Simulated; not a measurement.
# CaI (SMILES [Ca][I]): U-r2SCAN/STO-3G

Aim: the electronic atomisation energy of CaI at U-r2SCAN/STO-3G, from 3 runs. 

The results are computed with an electronic-structure code.

62 further runs of the same task are left out: 20 that didn't finish, 42 set aside as unsound or not needed.

### Step 1. The structure to begin with

The species is CaI (2 atoms), meant as a doublet with charge 0. As SMILES, `[Ca][I]`. Geometry: a GFN2-xTB relaxation, a rough one for these elements and not checked as a minimum.

Bond lengths: Ca1–I2 2.927 Å.

### Step 2. The energy at U-r2SCAN/STO-3G

File molecule.yaml:

```yaml
crystal:
  periodic: [false, false, false]
  atoms:
    - {symbol: Ca, position_ang: [0.000000, 0.000000, 0.000000]}
    - {symbol: I, position_ang: [0.000000, 0.000000, 2.927200]}
basis:
  gaussian: {orbitals: STO-3G}
magnetization: {spin_polarized: true, initial_magnetization: 1}
hamiltonian: {xc: r2scan}
accuracy: high
```

Run with:

```bash
$ dft run molecule.yaml --threads 1 --pin off --max-ram 2610MiB --events-out events.jsonl --progress --plain --runs-dir runs
```

What it wrote:

```text
Warning: RAYON_NUM_THREADS=1 ignored (pool sized by the plan → 1); use --threads N
Functional definition: r2SCAN
  name "r2SCAN"
  parameter k0 = 0.174
  parameter k1 = 0.065
  parameter a1 = 4.9479
  exchange = r2scan_x(k0 = k0, k1 = k1, a1 = a1)
  correlation = r2scan_c
606 factors; integrals over basis functions are off by at most 8.2e-9 eV
mean field evaluation 1: about -204731.7780 eV, gradient 4.8e0 eV
mean field evaluation 2: about -204730.5925 eV, gradient 1.1e1 eV
mean field evaluation 4: about -204732.2944 eV, gradient 3.5e-1 eV
mean field evaluation 8: about -204732.2397 eV, gradient 9.4e-3 eV
mean field evaluation 16: about -204732.2397 eV, gradient 5.6e-8 eV
mean field -204732.23973634 eV, -7523.7710378141 hartree, gradient 5.0e-8 eV, S^2 0.753911; 0 other end points of the search recorded, 0 dependent functions left out
reference -204732.23973847 eV, -7523.7710378925 hartree; 37, 36 occupied and 3, 4 virtual orbitals, 606 factors
Total energy: -204732.23973847 eV, -7523.7710378925 hartree
```

It took 14 s on 1 thread of Arm Neoverse V1, shared host; peak memory 0.3 GiB.

### Step 3. The Ca atom, same level

File input.yaml:

```yaml
crystal:
  periodic: [false, false, false]
  atoms:
    - symbol: Ca
      position_ang: [0.000000, 0.000000, 0.000000]
basis:
  gaussian: {orbitals: STO-3G}
accuracy: high
hamiltonian: {xc: {name: r2SCAN}}
```

Run the same way, it converges to -670.68975 Eh (log not shown).

### Step 4. The I atom at the same level

File input.yaml:

```yaml
basis:
  gaussian:
    orbitals: STO-3G
crystal:
  periodic: [false, false, false]
  atoms:
    - {symbol: I, position_ang: [0.000000, 0.000000, 0.000000]}
magnetization:
  spin_polarized: true
  initial_magnetization: 1
hamiltonian:
  xc: r2scan
accuracy: high
```

Run the same way, it converges to -6852.98489 Eh (log not shown).

### Step 5. Outcome

Level: U-r2SCAN/STO-3G.

| quantity | value |
| --- | --- |
| molecule: total energy | -7523.77104 Eh |
| molecule: ⟨S²⟩ | 0.754 |
| Ca atom: total energy | -670.68975 Eh |
| I atom: total energy | -6852.98489 Eh |
| I atom: ⟨S²⟩ | 0.750 |
| electronic atomisation energy | 2.623 eV |

In words: Taking the molecule apart into free atoms costs 2.62 eV (60 kcal/mol), before zero-point energy and without spin-orbit coupling. In a minimal basis such a difference can be off by several eV, whatever the method. Relativity is left out (molecule) although the molecule holds a heavy atom. Relativity is left out (I atom) although the molecule holds a heavy atom.
